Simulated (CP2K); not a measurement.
# GaHOF (SMILES [OH][Ga][F]) at GFN2-xTB

Aim: the energy difference between two shapes of GaHOF at GFN2-xTB, from 2 runs. 

The results are computed with CP2K 2026.2.

2 further runs of the same task are left out: 2 set aside as unsound or not needed.

## Step 1: The molecule

GaHOF has 4 atoms, charge 0, and is taken as a doublet. SMILES: `[OH][Ga][F]`. The coordinates come from a PBE0-D4/def2-TZVP relaxation.

Bond lengths: O1–Ga2 1.795 Å, Ga2–F3 1.759 Å, O1–H4 0.961 Å. Angles: O1–Ga2–F3 114.7°, Ga2–O1–H4 113.8°.

## Step 2: The energy at GFN2-xTB

molecule.xyz reads:

```xyz
4

O     -0.928500     0.061200    -0.333300
Ga     0.802400     0.214300     0.117400
F      1.450100    -1.148000     1.023000
H     -1.268400     0.812300    -0.827400
```

mol.inp reads:

```
&GLOBAL
 PROJECT_NAME mol
 RUN_TYPE ENERGY
 PRINT_LEVEL MEDIUM
&END GLOBAL
&FORCE_EVAL
 METHOD QS
 &DFT
  CHARGE 0
  MULTIPLICITY 2
  LSD T
  &QS
   METHOD XTB
   EPS_DEFAULT 1.0E-10
   &XTB
    GFN_TYPE TBLITE
    &TBLITE
     METHOD GFN2
    &END TBLITE
    CHECK_ATOMIC_CHARGES F
   &END XTB
  &END QS
  # cluster boundary conditions
  &POISSON
   PERIODIC NONE
   POISSON_SOLVER ANALYTIC
  &END POISSON
  &SCF
   SCF_GUESS ATOMIC
   EPS_SCF 1.0E-07
   MAX_SCF 150
   ADDED_MOS 2
   &DIAGONALIZATION
    ALGORITHM STANDARD
   &END DIAGONALIZATION
   &MIXING
    METHOD DIRECT_P_MIXING
    ALPHA 0.4
   &END MIXING
  &END SCF
  &PRINT
   &MOMENTS
    PERIODIC F
    REFERENCE COM
    MAX_MOMENT 1
   &END MOMENTS
   &MO ON
    ENERGIES T
    OCCUPATION_NUMBERS T
    NDIGITS 6
    &EACH
     QS_SCF 0
    &END EACH
    ADD_LAST NUMERIC
   &END MO
   &HIRSHFELD OFF
   &END HIRSHFELD
  &END PRINT
 &END DFT
 # atoms, cell and kinds
 &SUBSYS
  &CELL
   ABC [angstrom] 12.7 12 11.9
   PERIODIC NONE
  &END CELL
  &TOPOLOGY
   COORD_FILE_NAME molecule.xyz
   COORD_FILE_FORMAT XYZ
   &CENTER_COORDINATES
   &END CENTER_COORDINATES
  &END TOPOLOGY
 &END SUBSYS
&END FORCE_EVAL
```

Launch:

```
$ OMP_NUM_THREADS=1 cp2k.psmp -i mol.inp -o mol.out
```

The log of the run, cut to the lines that bear on the results:

```text
CP2K| version string:                                       CP2K version 2026.2
[...]
 GLOBAL| Method name                                                        CP2K
[...]
 GLOBAL| Run type                                                         ENERGY
[...]
                             - Atoms:                                          4
[...]
                             - Spherical basis functions:                     18
[...]
 Number of electrons:                                                          9
[...]
  *** SCF run converged in    15 steps ***
[...]
  Fermi energy:                                                -0.40357141080997
[...]
 TB_DIPOLE| Moment [Debye]         -0.47417597       2.90672682      -1.65431878
 TB_DIPOLE| Derivative [a.u.]       0.00000000       0.00000000       0.00000000
[...]
 ENERGY| Total FORCE_EVAL ( QS ) energy [hartree]            -10.581286278378752
[...]
```

It took 0.46 s on 1 thread of Arm Neoverse N1, shared host; peak memory 0.14 GiB.

## Step 3: The distorted shape, same level

molecule.xyz reads:

```xyz
4

O     -0.942750     0.074155    -0.300322
Ga     0.893355     0.252402     0.111829
F      1.409039    -1.089100     1.022813
H     -1.345914     0.757921    -0.777646
```

calc.inp reads:

```
&GLOBAL
   PROJECT calc
   RUN_TYPE ENERGY
   PRINT_LEVEL MEDIUM
&END

&FORCE_EVAL
   METHOD QS
   &DFT
      MULTIPLICITY 2
      UKS T
      &QS
         METHOD XTB
         EPS_DEFAULT 1.0E-10
         &XTB
            GFN_TYPE TBLITE
            &TBLITE
               METHOD GFN2
            &END
            CHECK_ATOMIC_CHARGES F
         &END
      &END
      &POISSON
         PERIODIC NONE
         POISSON_SOLVER ANALYTIC
      &END
      &SCF
         SCF_GUESS ATOMIC
         EPS_SCF 1.0E-07
         MAX_SCF 150
         ADDED_MOS 2
         &DIAGONALIZATION
            ALGORITHM STANDARD
         &END
         &MIXING
            METHOD DIRECT_P_MIXING
            ALPHA 0.4
         &END
      &END
      &PRINT
         &MOMENTS
            PERIODIC F
            REFERENCE COM
            MAX_MOMENT 1
         &END
         &MO ON
            ENERGIES T
            OCCUPATION_NUMBERS T
            NDIGITS 6
            &EACH
               QS_SCF 0
            &END
            ADD_LAST NUMERIC
         &END
         &HIRSHFELD OFF
         &END
      &END
   &END
   &SUBSYS
      &CELL
         ABC 12.8 11.8 11.8
         PERIODIC NONE
      &END
      &TOPOLOGY
         COORD_FILE_NAME molecule.xyz
         COORD_FILE_FORMAT XYZ
         &CENTER_COORDINATES
         &END
      &END
   &END
&END
```

Launch:

```
$ OMP_NUM_THREADS=1 cp2k.psmp -i calc.inp > calc.out 2>&1
```

The log of the run, cut to the lines that bear on the results:

```text
CP2K| version string:                                       CP2K version 2026.2
[...]
 GLOBAL| Method name                                                        CP2K
[...]
 GLOBAL| Run type                                                         ENERGY
[...]
                             - Atoms:                                          4
[...]
                             - Spherical basis functions:                     18
[...]
 Number of electrons:                                                          9
[...]
  *** SCF run converged in    16 steps ***
[...]
  Fermi energy:                                                -0.40835387684389
[...]
 TB_DIPOLE| Moment [Debye]         -0.19327455       2.72925608      -1.57213951
 TB_DIPOLE| Derivative [a.u.]       0.00000000       0.00000000       0.00000000
[...]
 ENERGY| Total FORCE_EVAL ( QS ) energy [hartree]            -10.577715905288315
[...]
```

Wall time 0.45 s (1 thread of Arm Neoverse N1, shared host); peak memory 0.14 GiB.

## Step 4: Outcome

At GFN2-xTB:

| quantity | value |
| --- | --- |
| first shape: total energy | -10.58129 Eh |
| first shape: dipole moment (from atomic charges alone) | 3.38 D |
| first shape: HOMO energy (highest over α and β) | -11.19 eV |
| first shape: LUMO energy (lowest over α and β) | -10.78 eV |
| distorted shape: total energy | -10.57772 Eh |
| distorted shape: dipole moment (from atomic charges alone) | 3.16 D |
| distorted shape: HOMO energy (highest over α and β) | -11.32 eV |
| distorted shape: LUMO energy (lowest over α and β) | -10.91 eV |
| energy change with the atoms displaced | 0.097 eV |

In words: With the atoms displaced the energy rises by 0.10 eV (2.2 kcal/mol). The first shape isn't relaxed at this level, so the change isn't measured from a minimum. The dipole (first shape) comes from point charges on the atoms alone, without atomic dipoles, so it is partial. The dipole (distorted shape) comes from point charges on the atoms alone, without atomic dipoles, so it is partial.
